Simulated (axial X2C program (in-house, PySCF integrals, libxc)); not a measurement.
# TsO: bond curves with and without spin–orbit coupling

What are the state, bond length, wavenumber and bond energy of TsO, and what does spin–orbit coupling change?

The runs use an in-house X2C program for linear molecules on PySCF integrals; all-electron X2C, Ts dyall-cv3z, O dyall-av3z.

All values are calculated.

## (1) Input

task.json

```json
{"zs": [117, 8], "q": 0, "bas": ["dyall-cv3z", "dyall-av3z"], "levels": ["PBE0", "HF", "LDA"], "cc": true, "r0": 2.28, "thr": -1.0, "nmax": 90, "npts": 10, "nst": 2, "ntry": 6}
```

Keys: zs atomic numbers; q charge; bas basis sets; levels methods (HF also brings MP2); cc coupled cluster on or off; r0 starting distance in Å; thr threshold in hartree for freezing inner shells (an s shell follows its p shell); nmax most natural virtual spinors; npts points asked for on the curve; nst determinants followed; ntry starts of the search.

The run is started by

```bash
$ python so2c_b.py task.json out
```

Spin-free means the one-electron spin-free X2C Hamiltonian; two-component (2c) means X2C with spin–orbit coupling and atomic mean-field two-electron Coulomb and Gaunt terms. Basis: Ts dyall-cv3z contracted to [14s16p11d8f1g], O dyall-av3z contracted to [7s6p3d2f]; Gaussian nuclei, density fitting. Masses: Ts 294.000 u, O 15.995 u.

Notation: σ, π±, δ± give the projection m of an orbital's angular momentum (0, ±1, ±2), α and β its spin, Λ and M_S the sums; ω is the projection of a spinor's total angular momentum and Ω the sum. Logs are in hartree.

The results follow Hamiltonian by Hamiltonian and level by level.

## (2) State search with PBE0

PBE0 moves the distance from 2.280 Å to 2.146 Å and compares determinants there.

Spin-free determinants:

```tsv
ΔE (eV)	state	open shells
0.00	M_S = 1/2, Λ = 1	beyond closed shells: π+α, π+β, π-α
1.30	M_S = 3/2, Λ = 0	beyond closed shells: σα, π+α, π-α
1.81	M_S = 1/2, Λ = 0	beyond closed shells: σβ, π+α, π-α
2.43	M_S = 1/2, Λ = 0	beyond closed shells: σα, π+β, π-α
2.43	M_S = 1/2, Λ = 2	beyond closed shells: σα, π+α, π+β
2.83	M_S = 3/2, Λ = 2	beyond closed shells: σα, 2 × π+α, 2 × π+β, 2 × π-α
2.85	M_S = 1/2, Λ = 0	beyond closed shells: σα
```

Two-component determinants:

| ΔE (eV) | state | open shells |
| --- | --- | --- |
| 0.00 | Ω = 3/2 | excess of +ω over −ω: ω = 3/2 |
| 0.88 | Ω = 1/2 | excess of +ω over −ω: ω = 1/2 |
| 1.65 | Ω = 1/2 | excess of +ω over −ω: ω = 1/2 |
| 2.03 | Ω = 1/2 | excess of +ω over −ω: 2 × ω = -1/2, ω = 3/2 |
| 2.14 | Ω = 5/2 | excess of +ω over −ω: 2 × ω = 1/2, ω = 3/2 |
| 2.35 | Ω = 7/2 | excess of +ω over −ω: ω = 1/2, 2 × ω = 3/2 |
| 2.61 | Ω = 5/2 | excess of +ω over −ω: ω = -1/2, 2 × ω = 3/2 |

## (3) PBE0, spin-free

State followed: M_S = 1/2, Λ = 1 (beyond closed shells: π+α, π+β, π-α). The scan is laid around 2.146 Å, a first estimate of the minimum, and this SCF restarts from the orbitals of the search.

The SCF at the reference distance of 2.146 Å:

```text
spin-free X2C-1e  PBE0
basis functions 236  fitting functions 1175  grid points 5081
iter        total energy     max residual
   1     -53125.789110404     7.87e-06
   2     -53125.789110398     3.08e-05
   3     -53125.789110406     4.53e-06
   4     -53125.789110407     2.13e-06
converged
one-electron -71517.98523997  Coulomb 18958.19654222  exact exchange -194.61844366  xc functional -602.18805912  nuclear repulsion 230.80609013
```

Along the bond, energies from the lowest point:

| R (Å) | E (eV) | μ (D) | HOMO (eV) | LUMO (eV) | iterations |
| --- | --- | --- | --- | --- | --- |
| 1.867 | 0.6179 | -3.35 | -6.16 | -3.93 | 14 |
| 1.953 | 0.1773 | -3.48 | -6.35 | -4.02 | 14 |
| 2.017 | 0.0327 | -3.53 | -6.49 | -4.08 | 14 |
| 2.082 | 0.0000 | -3.54 | -6.63 | -4.12 | 14 |
| 2.146 | 0.0478 | -3.52 | -6.75 | -4.14 | 4 |
| 2.221 | 0.1734 | -3.48 | -6.89 | -4.15 | 14 |
| 2.296 | 0.3473 | -3.43 | -7.01 | -4.14 | 13 |
| 2.393 | 0.6086 | -3.35 | -7.14 | -4.16 | 13 |
| 2.511 | 0.9393 | -3.16 | -7.28 | -4.54 | 13 |
| 2.683 | 1.3552 | -2.70 | -7.43 | -4.86 | 13 |

Dipoles are positive if O is the positive end.

Outer orbitals at the reference distance:

```json
{"symmetry": "π-α", "occupied": "yes", "ε (eV)": "-33.82", "atomic character": "99% Ts d"}
{"symmetry": "π+α", "occupied": "yes", "ε (eV)": "-33.82", "atomic character": "99% Ts d"}
{"symmetry": "π+β", "occupied": "yes", "ε (eV)": "-33.82", "atomic character": "99% Ts d"}
{"symmetry": "π-β", "occupied": "yes", "ε (eV)": "-33.81", "atomic character": "99% Ts d"}
{"symmetry": "δ+α", "occupied": "yes", "ε (eV)": "-33.57", "atomic character": "100% Ts d"}
{"symmetry": "δ-α", "occupied": "yes", "ε (eV)": "-33.57", "atomic character": "100% Ts d"}
{"symmetry": "δ+β", "occupied": "yes", "ε (eV)": "-33.52", "atomic character": "100% Ts d"}
{"symmetry": "δ-β", "occupied": "yes", "ε (eV)": "-33.49", "atomic character": "100% Ts d"}
{"symmetry": "σα", "occupied": "yes", "ε (eV)": "-27.90", "atomic character": "54% Ts s, 34% O s, 6% O p"}
{"symmetry": "σβ", "occupied": "yes", "ε (eV)": "-27.39", "atomic character": "68% Ts s, 19% O s, 7% O p"}
{"symmetry": "σα", "occupied": "yes", "ε (eV)": "-24.91", "atomic character": "56% O s, 31% Ts s, 5% Ts p"}
{"symmetry": "σβ", "occupied": "yes", "ε (eV)": "-23.55", "atomic character": "71% O s, 17% Ts s, 6% Ts p"}
{"symmetry": "σα", "occupied": "yes", "ε (eV)": "-10.64", "atomic character": "68% O p, 26% Ts p, 3% O s"}
{"symmetry": "π+α", "occupied": "yes", "ε (eV)": "-10.22", "atomic character": "84% O p, 14% Ts p"}
{"symmetry": "π-α", "occupied": "yes", "ε (eV)": "-10.22", "atomic character": "84% O p, 14% Ts p"}
{"symmetry": "σβ", "occupied": "yes", "ε (eV)": "-10.06", "atomic character": "62% O p, 31% Ts p, 4% O s"}
{"symmetry": "π+β", "occupied": "yes", "ε (eV)": "-9.10", "atomic character": "66% O p, 32% Ts p"}
{"symmetry": "π-β", "occupied": "yes", "ε (eV)": "-8.10", "atomic character": "67% Ts p, 30% O p, 2% O d"}
{"symmetry": "π-α", "occupied": "yes", "ε (eV)": "-7.34", "atomic character": "80% Ts p, 16% O p, 2% O d"}
{"symmetry": "π+α", "occupied": "yes", "ε (eV)": "-7.34", "atomic character": "80% Ts p, 16% O p, 2% O d"}
{"symmetry": "π+β", "occupied": "yes", "ε (eV)": "-6.75", "atomic character": "62% Ts p, 33% O p, 3% Ts d"}
{"symmetry": "π-β", "occupied": "no", "ε (eV)": "-4.14", "atomic character": "67% O p, 27% Ts p, 4% Ts d"}
{"symmetry": "σα", "occupied": "no", "ε (eV)": "-3.08", "atomic character": "58% Ts p, 23% O p, 7% Ts d"}
{"symmetry": "σβ", "occupied": "no", "ε (eV)": "-2.77", "atomic character": "53% Ts p, 28% O p, 8% Ts d"}
{"symmetry": "σα", "occupied": "no", "ε (eV)": "0.57", "atomic character": "45% O s, 19% Ts s, 17% O p"}
```

PBE0 fields in the half plane through the axis: z from -2.4 to 4.5 Å across, distance from the axis 0.15 to 2.25 Å upwards; Ts lies at z = 0 and O at z = 2.146 Å; the ELF is damped to zero where the density is low.

log10 density (e/bohr³). Ten even steps from ' ' (-5.47 ) to '@' (2.08 ):
```
..::::::------------------::::::::::......      
..::::----============----------::::::::....    
::::----==================------------::::....  
::----======++++++++++==============----::::....
::----====++++++**++++++++==++++++====----::....
::----==++++**********++++++++**++++====--::::..
::--====++****##%%##****++**********++==----::..
::--====++**##%%@@%%##********%%##**++==----::..
```

ELF. Ten even steps from '0' (0.00 ) to '9' (0.88 ):
```
000135666642000000000000
001256788753000000000000
001357888763100011000000
001356777764111333200000
001356655554225776420000
001245555543358998631000
000245565653379999741000
000245665563486349741000
```

Re = 2.072 Å, ωe = 602 cm⁻¹, ωexe = 3.28 cm⁻¹, Be = 0.2588 cm⁻¹, De = 2.05 eV, μ = -3.54 D.

## (4) HF, spin-free

Output at 2.146 Å:

```text
spin-free X2C-1e  HF
basis functions 236  fitting functions 1175  grid points 5081
iter        total energy     max residual
   1     -53107.456382274     4.30e+00
   2     -53107.523285593     2.41e-02
   3     -53107.531248029     2.20e-02
   4     -53107.534879063     1.27e-02
   5     -53107.536808052     9.70e-03
   6     -53107.538469617     2.11e-03
   7     -53107.538722752     1.29e-03
   8     -53107.538869199     1.29e-03
   9     -53107.539005498     1.17e-03
  10     -53107.539228404     9.31e-04
  11     -53107.539447009     4.72e-04
  12     -53107.539467962     1.67e-04
  13     -53107.539474314     5.58e-05
  14     -53107.539474458     2.30e-05
  15     -53107.539474523     6.76e-06
  16     -53107.539474525     1.92e-06
converged
one-electron -71516.61709570  Coulomb 18956.83489426  exact exchange -778.56336321  xc functional 0.00000000  nuclear repulsion 230.80609013
```

No constants are quoted: the lowest point is the long end of the scan.

## (5) LDA, spin-free

The SCF at the reference distance of 2.146 Å:

```text
spin-free X2C-1e  LDA
basis functions 236  fitting functions 1175  grid points 5081
iter        total energy     max residual
   1     -53095.922610009     4.22e+00
   2     -53095.961369000     7.40e-02
   3     -53095.946747350     4.28e-02
   4     -53095.865708060     1.25e-01
   5     -53095.961985632     3.06e-03
   6     -53095.962061021     1.72e-03
   7     -53095.962079566     4.84e-04
   8     -53095.962081079     2.31e-05
   9     -53095.962081081     5.21e-05
  10     -53095.962081108     2.86e-06
  11     -53095.962081109     1.24e-06
converged
one-electron -71514.91868401  Coulomb 18954.75184316  exact exchange 0.00000000  xc functional -766.60133039  nuclear repulsion 230.80609013
```

Re = 2.058 Å, ωe = 641 cm⁻¹, ωexe = 2.81 cm⁻¹, Be = 0.2625 cm⁻¹, De = 3.71 eV, μ = -3.66 D.

## (6) Correlated methods, spin-free

Correlated methods: 13 electrons correlated (frozen shells, counted by type: Ts 6 s, 5 p, 4 d, 2 f; O 1 s), 245 virtual spinors in MP2, 90 natural virtuals in coupled cluster.

Output of the correlated part at 2.146 Å:

```text
correlated 13  virtual 245  natural virtual 90  E(MP2) -0.315459617  MP2 remainder -0.018523990
iter   CCSD correlation   residual
   1     -0.307844542   1.28e-01
   2     -0.317091147   6.92e-02
   3     -0.322647443   4.26e-02
   4     -0.324721659   2.62e-02
   5     -0.326149701   1.34e-02
   6     -0.326374971   6.28e-03
   7     -0.326440323   3.20e-03
   8     -0.326456715   1.58e-03
   9     -0.326427060   7.72e-04
  10     -0.326447818   3.95e-04
  11     -0.326443837   1.55e-04
  12     -0.326446464   5.77e-05
  13     -0.326446093   2.37e-05
  14     -0.326445922   9.85e-06
  15     -0.326445781   4.91e-06
  16     -0.326445661   2.68e-06
  17     -0.326445603   1.40e-06
  18     -0.326445580   8.13e-07
  19     -0.326445558   4.66e-07
  20     -0.326445555   2.14e-07
(T) -0.013005462  T1 0.0685  D1 0.1877  max T2 0.120
```

T1 in the output is the amplitude norm over the root of the electron number; divide by √2 for the Lee–Taylor value.

MP2: No constants are quoted: the reference is strongly spin-contaminated.

CCSD: Re = 2.106 Å, ωe = 586 cm⁻¹, Be = 0.2506 cm⁻¹, De = 1.67 eV. T1 at Re = 0.049 (Lee–Taylor, the printed value over √2).

CCSD(T): Re = 2.105 Å, ωe = 591 cm⁻¹, Be = 0.2508 cm⁻¹, De = 1.86 eV. T1 at Re = 0.049 (Lee–Taylor, the printed value over √2).

## (7) A higher determinant, spin-free

State: M_S = 3/2, Λ = 0 (beyond closed shells: σα, π+α, π-α).

Output at the reference distance:

```text
spin-free X2C-1e  PBE0
basis functions 236  fitting functions 1175  grid points 5081
iter        total energy     max residual
   1     -53125.741478784     1.08e-05
   2     -53125.741478784     2.41e-05
   3     -53125.741478787     1.43e-05
   4     -53125.741478789     3.82e-06
   5     -53125.741478790     1.90e-06
converged
one-electron -71517.72517746  Coulomb 18958.00294972  exact exchange -194.62303904  xc functional -602.20230214  nuclear repulsion 230.80609013
```

| R (Å) | E above the lowest PBE0 point (eV) |
| --- | --- |
| 1.867 | 2.893 |
| 1.953 | 2.136 |
| 2.017 | 1.760 |
| 2.082 | 1.506 |
| 2.146 | 1.344 |
| 2.221 | 1.244 |
| 2.296 | 1.213 |
| 2.393 | 1.243 |
| 2.511 | 1.343 |

Re = 2.301 Å, ωe = 388 cm⁻¹, ωexe = 3.41 cm⁻¹, Be = 0.2098 cm⁻¹, μ = -1.77 D. Te = 1.21 eV. As a difference of two determinants it need not be a gap between pure terms.

## (8) The spin-free curves together

Energy (eV) of the followed determinant, spin-free, from each level's lowest point:

| R (Å) | PBE0 | HF | MP2 (spin-contaminated) | CCSD | CCSD(T) | LDA |
| --- | --- | --- | --- | --- | --- | --- |
| 1.867 | 0.618 | 1.283 | 0.722 | 0.748 | 0.748 | 0.567 |
| 1.953 | 0.177 | 0.665 | 0.260 | 0.262 | 0.262 | 0.143 |
| 2.017 | 0.033 | 0.396 | 0.068 | 0.076 | 0.076 | 0.014 |
| 2.082 | 0.000 | 0.247 | 0.000 | 0.000 | 0.000 | 0.000 |
| 2.146 | 0.048 | 0.179 | 0.081 | 0.008 | 0.009 | 0.071 |
| 2.221 | 0.173 | 0.144 | 0.355 | 0.104 | 0.109 | 0.230 |
| 2.296 | 0.347 | 0.116 | 0.654 | 0.262 | 0.272 | 0.443 |
| 2.393 | 0.609 | 0.080 | 0.951 | n/a | n/a | 0.762 |
| 2.511 | 0.939 | 0.042 | 1.195 | n/a | n/a | 1.181 |
| 2.683 | 1.355 | 0.000 | 1.409 | n/a | n/a | 1.780 |

(Part 1 of 2 ends here.)

Cost: 13 timed runs behind this (inputs of 2 atoms) took 4.3 to 88 s of wall time each (median 14 s), on one thread of Intel Xeon at 2.3 GHz. The hosts were shared with other jobs, which can slow a run.
